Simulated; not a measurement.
# W: a trial structure relaxed, part 2 of 3

Where does W go from the start given, graphite type (P6_3/mmc, No. 194)?

DFT PBEsol, scalar-relativistic, plane waves, PAW.

### Step 3. A loose first relaxation (candidate A)

input.yaml

```yaml
crystal:
  lattice:
    - [3.0767488076, 0.0, 0.0]
    - [-1.5383744038, 2.6645426285, 0.0]
    - [0.0, 0.0, 8.3797630127]
  atoms:
    - { symbol: W, position: [0.0, 0.0, 0.25] }
    - { symbol: W, position: [0.0, 0.0, 0.75] }
    - { symbol: W, position: [0.3333333333, 0.6666666667, 0.75] }
    - { symbol: W, position: [0.6666666667, 0.3333333333, 0.25] }
basis:
  ecutwfc: 420
kpoints:
  mp_grid: { grid: [6, 6, 2] }
hamiltonian:
  xc: pbesol
scf:
  occupations: { method: gaussian, width: 0.1 }
  lower_state_search: "off"
output:
  forces: true
  stress: true
  eigenvalues: true
relax:
  adjacent_minimum: "off"
  f_tol: 0.04
  max_steps: 70
  cell: { stress_tol: 0.4 }
```

Log:

```text
Warning: RAYON_NUM_THREADS=1 ignored (pool sized by the plan → 1); use --threads N
Engine: dft, aarch64-unknown-linux-gnu
Pseudopotentials: kind: paw
Pseudopotential: W, paw, valence charge 14, recommended cutoff 420 eV (normal), W.paw
Functional definition: PBEsol
  exchange = pbesol_x
  correlation = pbesol_c
Crystal: 4 atoms, lattice volume = 68.698 Å³
Basis set: ecut = 420 eV, 1337 PW (Γ), exchange–correlation on 48×48×120 points (8 copies of the dense FFT grid, shifted against one another)
Bands: 34, of which v1, the nominal top of the filled ones, is band 28 counted from 1 (27 counted from 0)
Symmetry: 24 space group operations
Space group: P63/mmc (ITA 194), of the structure as read, at distance tolerance 4.1e-5 Å
k-points: 14 of 72
Non-local potential: W, projectors of the file, l = 0: 3, l = 1: 2, l = 2: 2, l = 3: 1
PAW form: soft (Blöchl's): semilocal exchange-correlation on the pseudo side does not see the compensation charge
PAW frozen core: W, regenerated for the run's functional, and the local potential with it (the file was generated under x = pbe(κ = 0.804, μ = 0.2195149727645171), c = pbe(β = 0.06672455060314922))
PAW one-centre angular grid: W, 590 points (default); XC on 64 Gauss nodes
Initial density: superposition of atomic densities (neutral atoms: chi_scale 0, normalization atom), corrected by the library's trained network
Initial wavefunctions: pseudopotential atomic-orbital guess
Functional: x = pbesol(κ = 0.804, μ = 0.12345679012345678), c = pbesol(β = 0.046)
SCF iter   1: F=—  HF=-40963.557940 eV  |F-HF|=—  |Δ(HF+E_count)|=         —  Δρ=3.88e-2  dr2=4.80e-1  ethr=1.77e-3  ⟨swp⟩=6.8  Hψ=2248  notcnv=0
preconditioner: auto → LDOS  [metal: Δε(μ)=0.005 eV  Ē_g=8.022 eV  σ=0.100 eV  W_gap=0.03  n_scr=24 (ndim 8)  ℏωp=21.9 eV  f_vac=0.087  D(μ)=10.58/eV (n_scr^D=188)  β→1.0]
SCF iter   2: F=—  HF=-40963.598350 eV  |F-HF|=—  |Δ(HF+E_count)|=   4.04e-2  Δρ=1.33e-2  dr2=7.66e-2  ethr=8.57e-4  ⟨swp⟩=2.6  Hψ=940  notcnv=0  defer=22
SCF iter   3: F=—  HF=-40963.622218 eV  |F-HF|=—  |Δ(HF+E_count)|=   2.39e-2  Δρ=5.88e-3  dr2=2.22e-2  ethr=1.37e-4  ⟨swp⟩=1.8  Hψ=489  notcnv=0  defer=22
SCF iter   4: F=—  HF=-40963.629689 eV  |F-HF|=—  |Δ(HF+E_count)|=   7.47e-3  Δρ=2.28e-3  dr2=4.61e-3  ethr=3.96e-5  ⟨swp⟩=2.2  Hψ=670  notcnv=0  defer=22
SCF iter   5: F=—  HF=-40963.629222 eV  |F-HF|=—  |Δ(HF+E_count)|=   4.67e-4  Δρ=9.73e-4  dr2=3.84e-4  ethr=8.24e-6  ⟨swp⟩=2.1  Hψ=641  notcnv=0  defer=22
SCF iter   6: F=—  HF=-40963.629366 eV  |F-HF|=—  |Δ(HF+E_count)|=   1.44e-4  Δρ=2.53e-4  dr2=3.99e-5  ethr=6.85e-7  ⟨swp⟩=2.4  Hψ=747  notcnv=0  defer=22
SCF iter   7: F=—  HF=-40963.629347 eV  |F-HF|=—  |Δ(HF+E_count)|=   1.82e-5  Δρ=8.11e-5  dr2=3.21e-6  ethr=7.12e-8  ⟨swp⟩=2.0  Hψ=626  notcnv=0  defer=22
SCF iter   8: F=—  HF=-40963.629349 eV  |F-HF|=—  |Δ(HF+E_count)|=   1.50e-6  Δρ=3.93e-5  dr2=1.25e-6  ethr=5.73e-9  ⟨swp⟩=2.2  Hψ=661  notcnv=0  defer=22
SCF iter   9: F=—  HF=-40963.629349 eV  |F-HF|=—  |Δ(HF+E_count)|=   1.99e-7  Δρ=1.63e-5  dr2=1.92e-7  ethr=2.22e-9  ⟨swp⟩=2.1  Hψ=594  notcnv=0  defer=22
SCF iter  10: F=-40963.629349 eV  HF=-40963.629349 eV  |F-HF|=1.62e-9  |Δ(HF+E_count)|=   2.75e-8  Δρ=4.53e-6  dr2=1.00e-8  ethr=1.79e-10  ⟨swp⟩=9.6  Hψ=1980  notcnv=0
SCF 1 converged in 10 iterations: F = -40963.629349 eV  dr2 = 1.00e-8
relax step   1: F+E_penalty+E_count = -40963.62934871 eV  Δ(F+E_penalty+E_count) = +0.000e0 eV  max|allowed force component| = 1.240e-15 eV/Å  Δτ_max = 0.0000 Å  P = +344.640 GPa  Ω = 68.698 Å³  (10 SCF iters, dr2 threshold 1.00e-7 eV, accepted)
Crystal: 4 atoms, lattice volume = 75.495 Å³
Basis set: ecut = 420 eV, 1491 PW (Γ), exchange–correlation on 48×48×120 points (8 copies of the dense FFT grid, shifted against one another)
Initial density: handed on by an earlier stage of this run
Initial wavefunctions: those handed on with the density
iter 1 solved again at ethr=6.29e-4 eV; its pass at ethr=3.10e-3 eV (dr2=3.52e-1 eV) is discarded
SCF iter   1: F=—  HF=-40981.745701 eV  |F-HF|=—  |Δ(HF+E_count)|=         —  Δρ=1.45e-2  dr2=3.49e-1  ethr=6.29e-4  ⟨swp⟩=1.0  Hψ=2816  notcnv=0
preconditioner: auto → Kerker (q_TF=auto, 2.596 Å⁻¹)  [metal: Δε(μ)=0.060 eV  Ē_g=6.856 eV  σ=0.100 eV  W_gap=0.33  n_scr=24 (ndim 8)  ℏωp=20.9 eV  f_vac=0.000  D(μ)=5.31/eV (n_scr^D=50)]
SCF iter   2: F=—  HF=-40981.687155 eV  |F-HF|=—  |Δ(HF+E_count)|=   5.85e-2  Δρ=7.51e-3  dr2=1.00e-1  ethr=6.23e-4  ⟨swp⟩=1.9  Hψ=556  notcnv=0
SCF iter   3: F=—  HF=-40981.660100 eV  |F-HF|=—  |Δ(HF+E_count)|=   2.71e-2  Δρ=2.04e-3  dr2=9.04e-3  ethr=1.79e-4  ⟨swp⟩=2.1  Hψ=671  notcnv=0
SCF iter   4: F=—  HF=-40981.657642 eV  |F-HF|=—  |Δ(HF+E_count)|=   2.46e-3  Δρ=7.70e-4  dr2=5.40e-4  ethr=1.61e-5  ⟨swp⟩=2.0  Hψ=650  notcnv=0
SCF iter   5: F=—  HF=-40981.657657 eV  |F-HF|=—  |Δ(HF+E_count)|=   1.55e-5  Δρ=4.15e-4  dr2=1.87e-4  ethr=9.64e-7  ⟨swp⟩=2.0  Hψ=651  notcnv=0
SCF iter   6: F=—  HF=-40981.657620 eV  |F-HF|=—  |Δ(HF+E_count)|=   3.73e-5  Δρ=1.15e-4  dr2=1.92e-5  ethr=3.33e-7  ⟨swp⟩=2.1  Hψ=628  notcnv=0
SCF iter   7: F=-40981.657621 eV  HF=-40981.657621 eV  |F-HF|=1.23e-7  |Δ(HF+E_count)|=   9.99e-7  Δρ=2.37e-5  dr2=2.93e-7  ethr=7.14e-10  ⟨swp⟩=6.8  Hψ=2378  notcnv=0
SCF 2 converged in 7 iterations: F = -40981.657621 eV  dr2 = 2.93e-7
relax step   2: F+E_penalty+E_count = -40981.65762083 eV  Δ(F+E_penalty+E_count) = -1.803e1 eV  max|allowed force component| = 1.369e-15 eV/Å  Δτ_max = 0.0000 Å  P = +219.064 GPa  Ω = 75.495 Å³  energy of the carried Pulay correction = -9.781e-3 eV  (7 SCF iters, dr2 threshold 4.00e-7 eV, accepted)
Crystal: 4 atoms, lattice volume = 82.253 Å³
Basis set: ecut = 420 eV, 1599 PW (Γ), exchange–correlation on 48×48×120 points (8 copies of the dense FFT grid, shifted against one another)
iter 1 solved again at ethr=6.70e-4 eV; its pass at ethr=3.10e-3 eV (dr2=3.75e-1 eV) is discarded
SCF iter   1: F=—  HF=-40993.851007 eV  |F-HF|=—  |Δ(HF+E_count)|=         —  Δρ=1.42e-2  dr2=3.73e-1  ethr=6.70e-4  ⟨swp⟩=1.1  Hψ=2707  notcnv=0
preconditioner: auto → Resta (q_TF=auto, 2.559 Å⁻¹)  ε∞=12.5  [insulator: Δε(μ)=0.131 eV  Ē_g=5.922 eV  σ=0.100 eV  W_gap=0.57  n_scr=24 (ndim 8)  ℏωp=20.1 eV  f_vac=0.000  D(μ)=3.67/eV (n_scr^D=36)  ε∞_Penn≈12.5]
SCF iter   2: F=—  HF=-40993.774587 eV  |F-HF|=—  |Δ(HF+E_count)|=   7.64e-2  Δρ=7.24e-3  dr2=1.05e-1  ethr=6.66e-4  ⟨swp⟩=2.0  Hψ=568  notcnv=0
SCF iter   3: F=—  HF=-40993.741756 eV  |F-HF|=—  |Δ(HF+E_count)|=   3.28e-2  Δρ=1.64e-3  dr2=5.31e-3  ethr=1.88e-4  ⟨swp⟩=2.0  Hψ=700  notcnv=0  defer=1
SCF iter   4: F=—  HF=-40993.740670 eV  |F-HF|=—  |Δ(HF+E_count)|=   1.09e-3  Δρ=1.26e-3  dr2=2.13e-3  ethr=9.48e-6  ⟨swp⟩=2.0  Hψ=714  notcnv=0  defer=1
SCF iter   5: F=—  HF=-40993.740291 eV  |F-HF|=—  |Δ(HF+E_count)|=   3.79e-4  Δρ=3.34e-4  dr2=8.81e-5  ethr=3.80e-6  ⟨swp⟩=2.0  Hψ=609  notcnv=0  defer=1
SCF iter   6: F=—  HF=-40993.740299 eV  |F-HF|=—  |Δ(HF+E_count)|=   7.60e-6  Δρ=8.67e-5  dr2=1.14e-5  ethr=1.57e-7  ⟨swp⟩=2.0  Hψ=625  notcnv=0  defer=1
SCF iter   7: F=-40993.740300 eV  HF=-40993.740300 eV  |F-HF|=6.31e-8  |Δ(HF+E_count)|=   9.44e-7  Δρ=1.36e-5  dr2=1.25e-7  ethr=7.14e-10  ⟨swp⟩=7.9  Hψ=2252  notcnv=0
SCF 3 converged in 7 iterations: F = -40993.740300 eV  dr2 = 1.25e-7
relax step   3: F+E_penalty+E_count = -40993.74029987 eV  Δ(F+E_penalty+E_count) = -1.208e1 eV  max|allowed force component| = 1.314e-15 eV/Å  Δτ_max = 0.0000 Å  P = +137.040 GPa  Ω = 82.253 Å³  energy of the carried Pulay correction = -1.878e-2 eV  (7 SCF iters, dr2 threshold 4.00e-7 eV, accepted)
[... from here on, the SCF cycles and remarks between the steps are left out ...]
relax step   4: F+E_penalty+E_count = -41001.63532028 eV  Δ(F+E_penalty+E_count) = -7.895e0 eV  max|allowed force component| = 7.772e-16 eV/Å  Δτ_max = 0.0000 Å  P = +85.363 GPa  Ω = 89.157 Å³  energy of the carried Pulay correction = -2.725e-2 eV  (7 SCF iters, dr2 threshold 4.00e-7 eV, accepted)
relax step   5: F+E_penalty+E_count = -41006.70567408 eV  Δ(F+E_penalty+E_count) = -5.070e0 eV  max|allowed force component| = 1.776e-15 eV/Å  Δτ_max = 0.0000 Å  P = +46.754 GPa  Ω = 95.796 Å³  energy of the carried Pulay correction = -3.491e-2 eV  (7 SCF iters, dr2 threshold 4.00e-7 eV, accepted)
relax step   6: F+E_penalty+E_count = -41009.87098560 eV  Δ(F+E_penalty+E_count) = -3.165e0 eV  max|allowed force component| = 5.921e-16 eV/Å  Δτ_max = 0.0000 Å  P = +19.171 GPa  Ω = 99.902 Å³  energy of the carried Pulay correction = -3.996e-2 eV  (7 SCF iters, dr2 threshold 4.00e-7 eV, accepted)
relax step   7: F+E_penalty+E_count = -41011.53518201 eV  Δ(F+E_penalty+E_count) = -1.664e0 eV  max|allowed force component| = 3.886e-16 eV/Å  Δτ_max = 0.0000 Å  P = +5.432 GPa  Ω = 99.126 Å³  energy of the carried Pulay correction = -4.014e-2 eV  (6 SCF iters, dr2 threshold 4.00e-7 eV, accepted)
relax step   8: F+E_penalty+E_count = -41012.75233680 eV  Δ(F+E_penalty+E_count) = -1.217e0 eV  max|allowed force component| = 1.263e-15 eV/Å  Δτ_max = 0.0000 Å  P = -1.333 GPa  Ω = 95.980 Å³  energy of the carried Pulay correction = -3.778e-2 eV  (6 SCF iters, dr2 threshold 4.00e-7 eV, accepted)
relax step   9: F+E_penalty+E_count = -41013.92916181 eV  Δ(F+E_penalty+E_count) = -1.177e0 eV  max|allowed force component| = 2.961e-16 eV/Å  Δτ_max = 0.0000 Å  P = -5.206 GPa  Ω = 91.820 Å³  energy of the carried Pulay correction = -3.414e-2 eV  (6 SCF iters, dr2 threshold 4.00e-7 eV, accepted)
relax step  10: F+E_penalty+E_count = -41015.06582094 eV  Δ(F+E_penalty+E_count) = -1.137e0 eV  max|allowed force component| = 1.230e-15 eV/Å  Δτ_max = 0.0000 Å  P = -6.878 GPa  Ω = 87.124 Å³  energy of the carried Pulay correction = -2.961e-2 eV  (6 SCF iters, dr2 threshold 4.00e-7 eV, accepted)
relax step  11: F+E_penalty+E_count = -41016.08590864 eV  Δ(F+E_penalty+E_count) = -1.020e0 eV  max|allowed force component| = 3.053e-16 eV/Å  Δτ_max = 0.0000 Å  P = -4.790 GPa  Ω = 81.846 Å³  energy of the carried Pulay correction = -2.403e-2 eV  (6 SCF iters, dr2 threshold 4.00e-7 eV, accepted)
relax step  12: F+E_penalty+E_count = -41017.05437024 eV  Δ(F+E_penalty+E_count) = -9.685e-1 eV  max|allowed force component| = 1.573e-16 eV/Å  Δτ_max = 0.0000 Å  P = -4.616 GPa  Ω = 77.578 Å³  energy of the carried Pulay correction = -1.940e-2 eV  (6 SCF iters, dr2 threshold 4.00e-7 eV, accepted)
relax step  13: F+E_penalty+E_count = -41017.38305972 eV  Δ(F+E_penalty+E_count) = -3.287e-1 eV  max|allowed force component| = 3.053e-16 eV/Å  Δτ_max = 0.0000 Å  P = +0.971 GPa  Ω = 73.012 Å³  energy of the carried Pulay correction = -1.404e-2 eV  (6 SCF iters, dr2 threshold 4.00e-7 eV, accepted)
relax step  14: F+E_penalty+E_count = -41017.39815541 eV  Δ(F+E_penalty+E_count) = -1.510e-2 eV  max|allowed force component| = 1.203e-16 eV/Å  Δτ_max = 0.0000 Å  P = +0.195 GPa  Ω = 73.561 Å³  energy of the carried Pulay correction = -1.469e-2 eV  (6 SCF iters, dr2 threshold 4.00e-7 eV, accepted)
relax step  15: F+E_penalty+E_count = -41017.39850893 eV  Δ(F+E_penalty+E_count) = -3.535e-4 eV  max|allowed force component| = 1.665e-16 eV/Å  Δτ_max = 0.0000 Å  P = +0.038 GPa  Ω = 73.679 Å³  energy of the carried Pulay correction = -1.483e-2 eV  (6 SCF iters, dr2 threshold 4.00e-7 eV, accepted)
relax step  16: F+E_penalty+E_count = -41018.56934426 eV  Δ(F+E_penalty+E_count) = -1.171e0 eV  max|allowed force component| = 2.128e-16 eV/Å  Δτ_max = 0.0000 Å  P = +18.036 GPa  Ω = 73.679 Å³  stress off target by 2.71e1 GPa  SCF on the basis re-selected at this cell (its energy is not comparable with the rows above)  (6 SCF iters)
relax step  17: F+E_penalty+E_count = -41019.04631963 eV  Δ(F+E_penalty+E_count) = -4.770e-1 eV  max|allowed force component| = 2.313e-16 eV/Å  Δτ_max = 0.0000 Å  P = +4.560 GPa  Ω = 77.529 Å³  energy of the carried Pulay correction = -1.179e-3 eV  (6 SCF iters, dr2 threshold 4.00e-7 eV, accepted)
relax step  18: F+E_penalty+E_count = -41019.07864463 eV  Δ(F+E_penalty+E_count) = -3.233e-2 eV  max|allowed force component| = 3.991e-16 eV/Å  Δτ_max = 0.0000 Å  P = -1.110 GPa  Ω = 79.524 Å³  energy of the carried Pulay correction = -1.837e-3 eV  (6 SCF iters, dr2 threshold 4.00e-7 eV, accepted)
relax step  19: F+E_penalty+E_count = -41019.08198447 eV  Δ(F+E_penalty+E_count) = -3.340e-3 eV  max|allowed force component| = 2.961e-16 eV/Å  Δτ_max = 0.0000 Å  P = -0.095 GPa  Ω = 79.164 Å³  energy of the carried Pulay correction = -1.717e-3 eV  (6 SCF iters, dr2 threshold 4.00e-7 eV, accepted)
iter 1 solved again at ethr=4.39e-8 eV; its pass at ethr=3.10e-3 eV (dr2=2.46e-5 eV) is discarded
SCF iter   1: F=—  HF=-41019.083451 eV  |F-HF|=—  |Δ(HF+E_count)|=         —  Δρ=3.03e-4  dr2=3.50e-6  ethr=4.39e-8  ⟨swp⟩=3.2  Hψ=3138  notcnv=0
preconditioner: auto → Resta (q_TF=auto, 2.575 Å⁻¹)  ε∞=22.6  [insulator: Δε(μ)=0.142 eV  Ē_g=4.396 eV  σ=0.100 eV  W_gap=0.63  n_scr=22 (ndim 8)  ℏωp=20.4 eV  f_vac=0.000  D(μ)=1.43/eV (n_scr^D=8)  ε∞_Penn≈22.6]
SCF iter   2: F=—  HF=-41019.083481 eV  |F-HF|=—  |Δ(HF+E_count)|=   2.92e-5  Δρ=1.55e-4  dr2=9.37e-7  ethr=6.25e-9  ⟨swp⟩=1.0  Hψ=476  notcnv=0
iter 3 did not close the SCF: its close was put off for the readings that it lacked (scf_convergence_deferred on its scf_iter line)
SCF iter   3: F=-41019.083490 eV  HF=-41019.083490 eV  |F-HF|=2.98e-10  |Δ(HF+E_count)|=   9.59e-6  Δρ=2.70e-6  dr2=1.29e-9  ethr=1.67e-9  ⟨swp⟩=2.0  Hψ=868  notcnv=0
iter 4 did not close the SCF: its close was put off for the readings that it lacked (scf_convergence_deferred on its scf_iter line)
SCF iter   4: F=-41019.083490 eV  HF=-41019.083490 eV  |F-HF|=1.46e-11  |Δ(HF+E_count)|=  3.93e-10  Δρ=4.32e-7  dr2=7.20e-11  ethr=2.30e-12  ⟨swp⟩=2.1  Hψ=617  notcnv=0
iter 5 did not close the SCF: its close was put off for the readings that it lacked (scf_convergence_deferred on its scf_iter line)
SCF iter   5: F=-41019.083490 eV  HF=-41019.083490 eV  |F-HF|=7.28e-12  |Δ(HF+E_count)|=  2.18e-11  Δρ=4.70e-8  dr2=1.16e-12  ethr=1.00e-12  ⟨swp⟩=1.0  Hψ=476  notcnv=0
iter 6 did not close the SCF: its close was put off for the readings that it lacked (scf_convergence_deferred on its scf_iter line)
SCF iter   6: F=-41019.083490 eV  HF=-41019.083490 eV  |F-HF|=2.91e-11  |Δ(HF+E_count)|=  1.46e-11  Δρ=9.06e-9  dr2=4.39e-14  ethr=1.00e-12  ⟨swp⟩=1.0  Hψ=476  notcnv=0
SCF iter   7: F=-41019.083490 eV  HF=-41019.083490 eV  |F-HF|=1.46e-11  |Δ(HF+E_count)|=  2.18e-11  Δρ=2.11e-9  dr2=5.65e-15  ethr=1.00e-12  ⟨swp⟩=1.0  Hψ=1008  notcnv=0
SCF 20 converged in 7 iterations: F = -41019.083490 eV  dr2 = 5.65e-15
relax step  20: F+E_penalty+E_count = -41019.08349011 eV  Δ(F+E_penalty+E_count) = -1.506e-3 eV  max|allowed force component| = 2.961e-16 eV/Å  Δτ_max = 0.0000 Å  P = -0.110 GPa  Ω = 79.164 Å³  stress off target by 1.16e-1 GPa  SCF on the basis re-selected at this cell (its energy is not comparable with the rows above)  (7 SCF iters)
basis re-selected at this cell: Δ(F+E_penalty+E_count) = -1.506e-3 eV, ΔP = -0.015 GPa vs the last step (what re-selecting the basis moved, of the pressure what is left beyond the Pulay correction that the steps carried, after the strain that the cell walked since its last selection, with what the two solves' SCF thresholds leave and, on support functions, any second-order correction that the steps lacked; it is no measure of the basis error at this ecutwfc). This SCF's stress stands 1.16e-1 GPa from its target on what of the cell is left free (relax.cell.stress_tol is 4.00e-1 GPa) and its largest allowed force component is 2.96e-16 eV/Å (relax.f_tol is 4.00e-2 eV/Å): within both
SCF converged after 7 iterations
Free energy (F): -41019.083490 eV
Harris-Foulkes:  -41019.083490 eV  (|F-HF|=1.46e-11)
Internal energy: -41019.076316 eV  (E = F + TS)
E sigma→0 (E₀):  -41019.079903 eV
Entropy (-TS):   -0.007174 eV (-1.794 meV/atom)
Fermi energy:    16.883805 eV
--- Per-component energies (eV) ---
  E_band       = -614.293696
  E_kinetic    = 1796.249683
  E_local      = -3548.960191  (includes V_loc(G=0)·N_el)
  E_nonlocal   = 24.318782
  E_hartree    = 1285.602577
  E_xc         = -1054.113702
  E_vxc        = -945.927089  (∫ρ·V_xc dr)
  E_paw        = -33747.014501  (= ΣΔE_a)
  E_vpaw       = -511.179776  (= ΣTr[D̂ρ^β])
  E_aug_tail   = -0.000255  (compensation charges beyond the density's cutoff)
  E_ewald      = -5776.045878
  E_core_change = 0.887169  (= ΣΔE_core)
  E_smearing   = -0.007174  (= −TS)
  E_closure    = 0.000000  (closes the sum)
  Σ components = -41019.083490   (vs F -41019.083490, Δ=0.00e0)
--- Forces (eV/Å), atoms counted from 1 ---
  atom   1  W     -0.00000000     0.00000000     0.00000000
  atom   2  W     -0.00000000    -0.00000000    -0.00000000
  atom   3  W      0.00000000     0.00000000     0.00000000
  atom   4  W     -0.00000000    -0.00000000    -0.00000000
  max |Σ_I F_I| component: 9.25e-17 eV/Å
--- Stress (GPa, compression-positive) ---
       -0.106847       0.000000      -0.000000
        0.000000      -0.106847       0.000000
       -0.000000       0.000000      -0.116267
  P = ⅓ Tr σ = -0.1100 GPa (-1.100 kbar)
--- Band table (eV; the first three rows and the last of 14) ---
  k-point 0: bands = ["-56.9402", "-56.9221", "-56.3811", "-56.2044", "-21.9746", "-21.6361", "-21.6361", "-21.5432", "-21.5432", "-21.2562", "-21.2478", "-20.1837", "-20.1837", "-20.0686", "-20.0686", "-19.8568", "9.0948", "12.7292", "12.8841", "13.3350", "13.3350", "15.5497", "15.5497", "15.7854", "15.7854", "16.1330", "16.1330", "17.1784", "17.1784", "17.1909", "17.4983", "17.7778", "17.7778", "19.6189"]
  k-point 1: bands = ["-56.9304", "-56.9304", "-56.2942", "-56.2942", "-21.5866", "-21.5866", "-21.5866", "-21.5866", "-21.3707", "-21.3707", "-20.8525", "-20.8525", "-20.1309", "-20.1309", "-20.1309", "-20.1309", "11.0253", "11.0253", "14.3216", "14.3216", "14.3216", "14.3216", "15.2649", "15.2649", "16.5222", "16.5222", "16.5222", "16.5222", "17.5701", "17.5701", "17.5701", "17.5701", "18.4404", "18.4404"]
  k-point 2: bands = ["-56.9312", "-56.9162", "-56.3905", "-56.2114", "-21.9580", "-21.6761", "-21.5827", "-21.5590", "-21.4725", "-21.2613", "-21.2572", "-20.2602", "-20.1531", "-20.1245", "-20.0319", "-19.8606", "9.5077", "12.9446", "13.0110", "13.1283", "13.1445", "14.4015", "15.0360", "15.2909", "16.1606", "16.3188", "16.3706", "16.5083", "16.7785", "17.1271", "17.3937", "18.7706", "19.0430", "19.7188"]
  k-point 13: bands = ["-56.8957", "-56.8957", "-56.3320", "-56.3320", "-21.7573", "-21.7573", "-21.2820", "-21.2820", "-21.1015", "-21.1015", "-20.9333", "-20.9333", "-20.6423", "-20.6423", "-19.9365", "-19.9365", "12.7711", "12.7711", "12.9131", "12.9131", "13.9461", "13.9461", "15.3310", "15.3310", "15.4355", "15.4355", "15.6815", "15.6815", "17.8478", "17.8478", "17.9572", "17.9572", "20.2950", "20.2950"]
--- Relaxed structure (18 steps of the walk, 18 accepted, 2 SCFs on fresh bases) ---
  F+E_penalty+E_count = -41019.08349011 eV   max|allowed force component| = 2.961e-16 eV/Å   (the final SCF, on the basis selected at the relaxed cell)
  cell:  # Å, volume = 79.1637 Å³
    - [4.284616122169047, 1.8145640277137233e-33, 3.858209228361405e-34]
    - [-2.1423080610845235, 3.7105864072627646, -6.513392541379101e-19]
    - [2.1016261650535604e-33, -2.048407307213293e-18, 4.97934061434951]
  atoms:
    - { symbol: W, position: [2.1425970631308e-33, 4.525935369310004e-33, 0.25] }
    - { symbol: W, position: [-2.046300565911438e-33, -3.9481563859938335e-33, 0.75] }
    - { symbol: W, position: [0.3333333333333333, 0.6666666666666667, 0.75] }
    - { symbol: W, position: [0.6666666666666666, 0.3333333333333333, 0.25] }
```

It took 45 s on 1 thread of an Arm CPU, shared host; peak memory 0.34 GiB.

Step by step:

```csv
step,energy from step 1 (eV/cell),largest force component (eV/Å),pressure (GPa),volume (Å³)
1,0.0000,0.0000,344.64,68.70
2,-18.0283,0.0000,219.06,75.49
3,-30.1110,0.0000,137.04,82.25
4,-38.0060,0.0000,85.36,89.16
5,-43.0763,0.0000,46.75,95.80
6,-46.2416,0.0000,19.17,99.90
7,-47.9058,0.0000,5.43,99.13
8,-49.1230,0.0000,-1.33,95.98
9,-50.2998,0.0000,-5.21,91.82
10,-51.4365,0.0000,-6.88,87.12
11,-52.4566,0.0000,-4.79,81.85
12,-53.4250,0.0000,-4.62,77.58
13,-53.7537,0.0000,0.97,73.01
14,-53.7688,0.0000,0.20,73.56
15,-53.7692,0.0000,0.04,73.68
16,-54.9400,0.0000,18.04,73.68
17,-55.4170,0.0000,4.56,77.53
18,-55.4493,0.0000,-1.11,79.52
19,-55.4526,0.0000,-0.09,79.16
20,-55.4541,0.0000,-0.11,79.16
```

Step 1 is the start. Steps 16, 20 each repeat the geometry before them on a plane-wave basis chosen anew, so the energy can jump there without any move.

|  | before | after | change |
| --- | --- | --- | --- |
| a (Å) | 3.077 | 4.285 | +39.3 % |
| b (Å) | 3.077 | 4.285 | +39.3 % |
| c (Å) | 8.380 | 4.979 | -40.6 % |
| volume (Å³/atom) | 17.17 | 19.79 | +15.2 % |
| shortest distance (Å) | 1.776 | 2.474 | +39.3 % |
| space group (0.01 Å) | P6_3/mmc | P6_3/mmc | same |

Forces and stress were held to the start's 24 operations: a distortion of lower symmetry was not tested.

(Continued in part 3 of 3.)
